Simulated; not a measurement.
This script for vertical energies of changing the electron count of C2H4Cl2Si, SMILES ClC1[SiH2]C1Cl with the program, Python API holds a mistake.

Contents of `c2h4cl2si.xyz`:
```text
9

Cl   -1.91670   -1.11990   -0.92450
C    -0.54940   -0.07630   -0.77880
Si    0.83370   -0.72300    0.18600
C    -0.24290    0.69060    0.48050
Cl    0.31680    2.29640    0.40290
H    -0.30200    0.40540   -1.72530
H     2.26100   -0.28410   -0.17850
H     0.68220   -1.81060    1.16380
H    -0.99410    0.57530    1.35660
```

`run_ip.py`
```python
import dft as az


def energy(molecule, charge=0, unpaired=0):
    calc = (
        molecule.calculation()
        .basis(gaussian="def2-SVPD")
        .functional("pbe", dispersion="d4")
        .kpoints(2, 2, 2)
    )
    if charge:
        calc = calc.charge(charge)
    if unpaired:
        calc = calc.spin("collinear", total=unpaired)
    return calc.run(threads=1, backend="cpu").report["free_energy_ev"]


def main() -> None:
    system = az.Crystal.molecule_from_extxyz("c2h4cl2si.xyz")

    parent = energy(system, 0, 0)
    cation = energy(system, 1, 1)
    print(f"E(N)   = {parent:.5f} eV")
    print(f"E(N-1) = {cation:.5f} eV  (1 unpaired)")
    print(f"vertical ionisation energy {cation - parent:.3f} eV")
    anion = energy(system, -1, 1)
    print(f"E(N+1) = {anion:.5f} eV  (1 unpaired)")
    print(f"vertical electron affinity {parent - anion:.3f} eV" + ("" if anion < parent else " (unbound in this basis)"))
    print(f"fundamental gap IP - EA = {cation + anion - 2 * parent:.3f} eV")


if __name__ == "__main__":
    main()
```

Running `python run_ip.py` prints:
```text
Traceback (most recent call last):
  File "run_ip.py", line 33, in <module>
    main()
    ~~~~^^
  File "run_ip.py", line 21, in main
    parent = energy(system, 0, 0)
  File "run_ip.py", line 15, in energy
    return calc.run(threads=1, backend="cpu").report["free_energy_ev"]
           ~~~~~~~~^^^^^^^^^^^^^^^^^^^^^^^^^^
  ...
dft.RefusalError: invalid value for `basis.gaussian`: such a run doesn't read kpoints; remove what it names
```
(Library frames cut from the traceback.)

Find the fault and give the corrected script.

The fault: a molecule in a Gaussian basis takes no k-points. Mended:

```diff
--- before
+++ after
@@ -8,3 +8,2 @@
         .functional("pbe", dispersion="d4")
-        .kpoints(2, 2, 2)
     )
```

The mended script runs so:

Running `python run_ip.py` prints:
```text
E(N)   = -35032.00083 eV
E(N-1) = -35023.28328 eV  (1 unpaired)
vertical ionisation energy 8.718 eV
E(N+1) = -35031.37403 eV  (1 unpaired)
vertical electron affinity -0.627 eV (unbound in this basis)
fundamental gap IP - EA = 9.344 eV
```

Reading the output:
- Total energies depend on the basis set; only differences at equal settings carry meaning.
- The geometry is a force-field or estimated start, not a minimum of this method, and the basis set is short of its limit. All parts are taken at fixed geometry, without zero-point energy. At an unrelaxed start these energies can be a whole eV from those at the minimum, and a small affinity can change sign.
- A negative electron affinity means that the anion is unbound here; its size hangs on the basis and tends to about zero as the basis grows, and so does its part in any gap built on it.
- Finished in 60 s on 1 thread of AMD EPYC 7R43 64-Core Processor (Zen 3), with other jobs on the host, peak memory 0.38 GiB.

(Lines on the test bed's own set-up are left out of the output.)
